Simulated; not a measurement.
# F on a two-dimensional sheet of WSO of the 1T type: a line through an energy map, part 2 of 2

Aim: follow the energy of F on a two-dimensional sheet of WSO of the 1T type (3 atoms of substrate and one adsorbate in a 1 × 1 cell) along one coordinate, position of F4 along the long diagonal of the hexagonal surface cell, from above O2, with the other held at height of F4 above the plane of O2 = 2.29 Å.

DFT PBE+D3(BJ), scalar-relativistic, plane waves, PAW. Earlier steps stand in the parts before.

**9. Point (3.50 Å, 2.29 Å)**

Contents of input.yaml:

```yaml
crystal:
  lattice:
    - [3.0301787838, 0.0, 0.0]
    - [-1.5150893919, 2.6242118048, 0.0]
    - [0.0, 0.0, 19.7731664344]
  atoms:
    - { symbol: W, position: [0.0, 0.0, 0.2856853572] }
    - { symbol: O, position: [0.3333333333, 0.6666666667, 0.3425433381] }
    - { symbol: S, position: [0.6666666667, 0.3333333333, 0.2022943575] }
    - { symbol: F, position: [1.0, 0.0, 0.4583568577], spin: 1.0 }
basis:
  ecutwfc: 420
kpoints:
  mp_grid: { grid: [9, 9, 1] }
hamiltonian:
  xc: pbe
  dispersion: d3bj
scf:
  occupations: { method: gaussian, width: 0.1 }
output:
  forces: true
  eigenvalues: true
  populations: true
  write_density: true
  write_potential: true
  elf: true
  volumetric_format: npy
magnetization:
  spin_polarized: true
efield:
  axis: 3
  dipole_correction: true
  ramp_width: 0.04
```

Command:

```console
$ dft run input.yaml --threads 1 --pin off --max-ram 3072MiB --backend cpu --events-out ev --progress --plain --runs-dir out
```

Standard output (excerpt; [...] marks lines left out):

```text
Warning: RAYON_NUM_THREADS=1 ignored (pool sized by the plan → 1); use --threads N
[...]
Pseudopotentials: kind: paw
Pseudopotential: W, paw, valence charge 14, recommended cutoff 420 eV (normal), W.paw
Pseudopotential: O, paw, valence charge 6, recommended cutoff 420 eV (normal), O.paw
Pseudopotential: S, paw, valence charge 6, recommended cutoff 420 eV (normal), S.paw
Pseudopotential: F, paw, valence charge 7, recommended cutoff 420 eV (normal), F.paw
Functional definition: PBE
[...]
Crystal: 4 atoms, lattice volume = 157.233 Å³
Basis set: ecut = 420 eV, 3043 PW (Γ), exchange–correlation on 48×48×270 points (8 copies of the dense FFT grid, shifted against one another)
Bands: 21, of which v1, the nominal top of the filled ones, is band 17 counted from 1 (16 counted from 0)
Symmetry: 6 space group operations
k-points: 12 of 81 (time reversal used)
[...]
Starting moments: Σ|m| = 1 μB on 1 of 4 sites
[...]
WARN: The output density's exchange-correlation potential varies sharply where the density is thin. Do not read a vacuum level from v_tot or v_xc, or from such a field of the output density. On a cell that repeats whose density bears no net charge and no dipole along the vacuum's axis use [...]
Per-site moments (μB) at R_I (Å): [(0.01642598888671746, 0.8578241654504073), (0.011533145047891812, 0.8578241654504073), (0.004271211860685121, 0.9916783064967483), (0.8459120355092304, 1.1887417776199916)]
Free energy (F): -12660.387983 eV
[...]
E sigma→0 (E₀):  -12660.379056 eV
Entropy (-TS):   -0.017854 eV (-4.463 meV/atom)
Fermi energy:    -1.845244 eV
Dipole field:    D = -0.285462 V/Å  (p = -0.248045 e·Å, saw-weighted, corrected)
Work function:   Φ+ = 10.4814 eV   Φ− = 4.8369 eV
Levels:          The Fermi level and band energies are counted from a zero that moves with the ramp; work functions are not
[...]
--- Forces (eV/Å), atoms counted from 1 ---
  atom   1  W      0.00000000    -0.00000000     0.96715414
  atom   2  O     -0.00000000    -0.00000000    -0.84621094
  atom   3  S      0.00000000    -0.00000000    -0.00555290
  atom   4  F     -0.00000000     0.00000000    -0.11544833
[...]
--- Band table (eV; the first three rows and the last of 24) ---
[... band rows left out ...]
[...]
--- Löwdin populations: 4 sites ---
  site symbol       q [e]    m [muB]
     0      W     13.0439     0.0304
     1      O      6.5088     0.0113
     2      S      6.1035     0.0067
     3      F      7.1282     0.8454
  spilling = 0.006534 (of n_electrons = 33.000000)
```

Run time: 30 s. Hardware: 1 thread of Intel Xeon at 2.50GHz (Skylake/Cascade Lake), shared host; peak memory 0.46 GiB.

From the log: work function 10.48 eV (top face), 4.84 eV (bottom face); dipole along +c -0.248 e·Å per cell.

Per atom:

```tsv
atom	moment in the atom's sphere (μB)	Löwdin electrons
W1	0.02	13.04
O2	0.01	6.51
S3	0.00	6.10
F4	0.85	7.13
```

The Löwdin counts miss 0.22 of the 33 electrons, which the atomic orbitals do not span, so they are no charges.

Density in a lattice plane of the grid's cell (edges 3.03 and 19.77 Å, at 0.000 of the third edge), which holds W and F.

Ten even steps from ' ' (0.00 e/Å³) to '@' (12.10 e/Å³):
```
            
            
            
            
            
            
            
            
            
            
@@::      ::
            
            
==--      --
::..      ..
            
            
            
            
            
```
Columns run along the first of these edges and rows up along the second, over one cell in 6 and 20 even steps from the bottom left corner. Atoms in the plane (fractional): W at (0.00, 0.29), F at (0.00, 0.46).

ELF in the same plane.

Ten even steps from '0' (0.00) to '9' (0.80):
```
000000
000000
000000
000000
000000
000000
000000
000000
000000
982028
795059
310001
115851
482328
753635
149994
016861
000100
000000
000000
```
Columns run along the first of these edges and rows up along the second, over one cell in 6 and 20 even steps from the bottom left corner. Atoms in the plane (fractional): W at (0.00, 0.29), F at (0.00, 0.46).

Both are smooth fields of the valence electrons: close to the nuclei they are not physical.

Spin density (up less down) in a lattice plane of the grid's cell (edges 3.03 and 19.77 Å, at 0.000 of the third edge), which holds W and F.

Ten even steps from '0' (-0.01 e/Å³) to '9' (1.01 e/Å³):
```
000000
000000
000000
000000
000000
000000
000000
000000
000000
000000
950005
000000
000000
000000
000000
000000
000000
000000
000000
000000
```
Columns run along the first of these edges and rows up along the second, over one cell in 6 and 20 even steps from the bottom left corner. Atoms in the plane (fractional): W at (0.00, 0.29), F at (0.00, 0.46).

Outside the cores ELF peaks at 0.95 beside S, off the lines to its neighbours, 0.8 Å from S; 0.87 beside F, off the lines to its neighbours, 0.5 Å from F; 0.86 in the shell around O, 0.6 Å from O.

**10. The run at (4.08 Å, 2.29 Å)**

Edit input.yaml of step 9 so:

```diff
@@ -9,3 +9,3 @@
     - { symbol: S, position: [0.6666666667, 0.3333333333, 0.2022943575] }
-    - { symbol: F, position: [1.0, 0.0, 0.4583568577], spin: 1.0 }
+    - { symbol: F, position: [1.1111111111, -0.1111111111, 0.4583568577], spin: 1.0 }
 basis:
@@ -23,6 +23,2 @@
   populations: true
-  write_density: true
-  write_potential: true
-  elf: true
-  volumetric_format: npy
 magnetization:
```

Command:

```console
$ dft run input.yaml --threads 1 --pin off --max-ram 3072MiB --backend cpu --events-out ev --progress --plain --runs-dir out
```

Standard output (excerpt; [...] marks lines left out):

```text
[...]
SCF converged after 14 iterations
Magnetization: 0.8825 μB (16.9412 up, 16.0588 down)
Absolute magnetization: 0.9029 μB (∫|ρ↑−ρ↓|, with the PAW one-centre terms)
Spin contamination: 0.0218 ħ² per cell (⟨S²⟩ above its minimum at these occupations)
Per-site moments (μB) at R_I (Å): [(0.014118205130259022, 0.8578241653885071), (0.013399602951350929, 0.8578241653885071), (0.0035852976615822537, 0.9916783064432033), (0.8317552207453567, 1.0600843782936213)]
Free energy (F): -12660.368910 eV
[...]
E sigma→0 (E₀):  -12660.360761 eV
Entropy (-TS):   -0.016298 eV (-4.075 meV/atom)
Fermi energy:    -1.841823 eV
Dipole field:    D = -0.284123 V/Å  (p = -0.246881 e·Å, saw-weighted, corrected)
Work function:   Φ+ = 10.4663 eV   Φ− = 4.8483 eV
Levels:          The Fermi level and band energies are counted from a zero that moves with the ramp; work functions are not
[...]
--- Forces (eV/Å), atoms counted from 1 ---
  atom   1  W      0.01049951    -0.00606189     0.89135040
  atom   2  O      0.06255838    -0.03611810    -0.83081096
  atom   3  S     -0.01390823     0.00802992    -0.00391760
  atom   4  F     -0.05916669     0.03415990    -0.05659926
[...]
--- Band table (eV; the first three rows and the last of 50) ---
  k-point 0 ↑: bands = ["-76.9170", "-41.1358", "-40.9708", "-40.9665", "-22.5195", "-21.4164", "-16.9074", "-9.1795", "-7.5373", "-7.5352", "-5.7180", "-3.5493", "-3.2547", "-3.1794", "-2.7122", "-2.6972", "-2.1620", "-2.1619", "-1.6609", "2.2637", "2.3055"]
[...]
--- Löwdin populations: 4 sites ---
  site symbol       q [e]    m [muB]
     0      W     13.0462     0.0259
     1      O      6.5079     0.0129
     2      S      6.1034     0.0055
     3      F      7.1276     0.8401
  spilling = 0.006512 (of n_electrons = 33.000000)
```

It took 61 s on 1 thread of Intel Xeon at 2.50GHz (Skylake/Cascade Lake), shared host; peak memory 0.51 GiB.

From the log: work function 10.47 eV (top face), 4.85 eV (bottom face); dipole along +c -0.247 e·Å per cell.

**11. Variant: ecutwfc 350 eV, occupations.method cold, occupations.width 0.005**

Edit input.yaml of step 10 so:

```diff
@@ -11,3 +11,3 @@
 basis:
-  ecutwfc: 420
+  ecutwfc: "350 eV"
 kpoints:
@@ -18,3 +18,3 @@
 scf:
-  occupations: { method: gaussian, width: 0.1 }
+  occupations: { method: cold, width: 0.005 }
 output:
@@ -22,3 +22,2 @@
   eigenvalues: true
-  populations: true
 magnetization:
```

Command:

```console
$ dft run input.yaml --threads 1 --pin off --max-ram 3072MiB --backend cpu --events-out ev --progress --plain --runs-dir out
```

Standard output (excerpt; [...] marks lines left out):

```text
Warning: basis.ecutwfc = 350 eV is below the records' recommended 420 eV, and the density's cutoff is lower with it unless basis.ecutrho_ratio is high enough to keep the records' density cutoff: compare with a run at a higher cutoff
Warning: RAYON_NUM_THREADS=1 ignored (pool sized by the plan → 1); use --threads N
[...]
[... 6 set-up lines as earlier in the session ...]
[...]
Crystal: 4 atoms, lattice volume = 157.233 Å³
Basis set: ecut = 350 eV, 2365 PW (Γ), exchange–correlation on 40×40×250 points (8 copies of the dense FFT grid, shifted against one another)
Bands: 21, of which v1, the nominal top of the filled ones, is band 17 counted from 1 (16 counted from 0)
[...]
SCF converged after 23 iterations
Magnetization: 0.9753 μB (16.9877 up, 16.0123 down)
Absolute magnetization: 1.0059 μB (∫|ρ↑−ρ↓|, with the PAW one-centre terms)
Spin contamination: 0.0060 ħ² per cell (⟨S²⟩ above its minimum at these occupations)
Per-site moments (μB) at R_I (Å): [(0.04559428799513211, 0.8578241653885071), (0.02665736979865916, 0.8578241653885071), (0.01265926945505117, 0.9916783064432033), (0.8337272406975165, 1.0600843782936213)]
Free energy (F): -12660.147704 eV
[...]
E sigma→0 (E₀):  -12660.147686 eV
Entropy (-TS):   -0.000055 eV (-0.014 meV/atom)
Fermi energy:    -1.823199 eV
Dipole field:    D = -0.284085 V/Å  (p = -0.246848 e·Å, saw-weighted, corrected)
Work function:   Φ+ = 10.4480 eV   Φ− = 4.8306 eV
Levels:          The Fermi level and band energies are counted from a zero that moves with the ramp; work functions are not
[...]
--- Forces (eV/Å), atoms counted from 1 ---
  atom   1  W      0.02137407    -0.01234032     0.91228861
  atom   2  O      0.03320857    -0.01917298    -0.83229821
  atom   3  S      0.00481049    -0.00277734    -0.01304336
  atom   4  F     -0.05938521     0.03428607    -0.06696630
[...]
--- Band table (eV; the first three rows and the last of 50) ---
[... band rows left out ...]
[...]
```

Wall time 62 s (1 thread of Intel Xeon at 2.50GHz (Skylake/Cascade Lake), shared host); peak memory 0.43 GiB.

```tsv
run	ending	energy change	gap (eV)	abs. moment (μB)	force (eV/Å)	cycles	time
step 10	converged	0	0.00	0.90	0.89	14	61 s
variant	converged	+53.3 meV/atom (σ→0)	0.00	1.01	0.91	23	62 s
```

Changing the cutoff and smearing moves the energy by +53.3 meV/atom (σ→0 values), and the absolute moment goes from 0.90 to 1.01 μB and the largest force goes from 0.89 to 0.91 eV/Å. More than one kind of setting changed, and this run alone doesn't tell their shares apart. The log warns that the cutoff is under what these potentials recommend, so the shift holds truncation error. These settings are too coarse to quote as the system's properties.

**12. Grid point (4.67 Å, 2.29 Å)**

Edit input.yaml of step 10 so:

```diff
@@ -9,3 +9,3 @@
     - { symbol: S, position: [0.6666666667, 0.3333333333, 0.2022943575] }
-    - { symbol: F, position: [1.1111111111, -0.1111111111, 0.4583568577], spin: 1.0 }
+    - { symbol: F, position: [1.2222222222, -0.2222222222, 0.4583568577], spin: 1.0 }
 basis:
```

Command:

```console
$ dft run input.yaml --threads 1 --pin off --max-ram 3072MiB --backend cpu --events-out ev --progress --plain --runs-dir out
```

Standard output (excerpt; [...] marks lines left out):

```text
Warning: RAYON_NUM_THREADS=1 ignored (pool sized by the plan → 1); use --threads N
[...]
[... 6 set-up lines as earlier in the session ...]
[...]
Crystal: 4 atoms, lattice volume = 157.233 Å³
Basis set: ecut = 420 eV, 3043 PW (Γ), exchange–correlation on 48×48×270 points (8 copies of the dense FFT grid, shifted against one another)
Bands: 21, of which v1, the nominal top of the filled ones, is band 17 counted from 1 (16 counted from 0)
[... 1 set-up line as earlier in the session ...]
k-points: 25 of 81 (time reversal used)
[...]
Starting moments: Σ|m| = 1 μB on 1 of 4 sites
[...]
Free energy (F): -12660.318168 eV
[...]
E sigma→0 (E₀):  -12660.309317 eV
Entropy (-TS):   -0.017701 eV (-4.425 meV/atom)
Fermi energy:    -1.809519 eV
Dipole field:    D = -0.278700 V/Å  (p = -0.242169 e·Å, saw-weighted, corrected)
Work function:   Φ+ = 10.3775 eV   Φ− = 4.8667 eV
Levels:          The Fermi level and band energies are counted from a zero that moves with the ramp; work functions are not
[...]
--- Forces (eV/Å), atoms counted from 1 ---
  atom   1  W      0.01922914    -0.01110195     0.73756532
  atom   2  O      0.07556694    -0.04362859    -0.77829588
  atom   3  S     -0.01707867     0.00986037    -0.01680753
  atom   4  F     -0.07772047     0.04487194     0.05754083
[...]
--- Band table (eV; the first three rows and the last of 50) ---
[... band rows left out ...]
[...]
--- Löwdin populations: 4 sites ---
  site symbol       q [e]    m [muB]
     0      W     13.0520     0.0364
     1      O      6.5049     0.0261
     2      S      6.1038     0.0046
     3      F      7.1263     0.8257
  spilling = 0.006452 (of n_electrons = 33.000000)
```

Run time: 63 s. Hardware: 1 thread of Intel Xeon at 2.50GHz (Skylake/Cascade Lake), shared host; peak memory 0.51 GiB.

This gives work function 10.38 eV (top face), 4.87 eV (bottom face); dipole along +c -0.242 e·Å per cell.

**13. The line in numbers**

What follows sums up all 2 parts.

```
position of F4 along the long diagonal of the hexagonal surface cell, from above O2 (Å)  step  energy (eV)  slope (eV per Å)  magnetic moment (μB per cell)  work function of the top face (eV)  dipole moment (e·Å)
                                                                                   0.00     3         0.11             0.000                          0.898                              10.339               −0.240
                                                                                   0.58     4         0.07            −0.095                          0.891                              10.387               −0.242
                                                                                   1.17     5        0.020            −0.056                          0.887                              10.459               −0.246
                                                                                   1.75     6       0.0050             0.000                          0.877                              10.481               −0.247
                                                                                   2.33     7        0.009             0.007                          0.886                              10.473               −0.247
                                                                                   2.92     8        0.007            −0.014                          0.889                              10.472               −0.247
                                                                                   3.50     9         0.00             0.000                          0.892                              10.481               −0.248
                                                                                   4.08    10        0.019             0.068                          0.882                              10.466               −0.247
                                                                                   4.67    12         0.07             0.090                          0.891                              10.377               −0.242
```

Energies count from the lowest point of the line. Slopes come from the forces (and the stress, where the cell changes), not from differences of energies.

```tsv
run	outcome
step 11, run with ecutwfc 350 eV, occupations.method cold, occupations.width 0.005 (against step 10)	+53.3 meV/atom; the absolute moment goes from 0.90 to 1.01 μB; the largest force goes from 0.89 to 0.91 eV/Å
```

In words: Along the line the energy is lowest at 3.50 Å. The line crosses 2 dips; the next, at 1.75 Å, lies 0.0050 eV higher. A fit to energies and slopes at the lowest point and its two neighbours puts the minimum at 3.499 Å, with a curvature of about 0.085 eV per Å². The highest point computed, at 0.00 Å, lies 0.11 eV above the lowest. This is one cut through a surface in two coordinates; the map's lowest point lies off it. The host is rigid and the atom is kept to this plane, so wells and barriers of the map are not those of diffusion. The runs treat W without spin-orbit coupling.
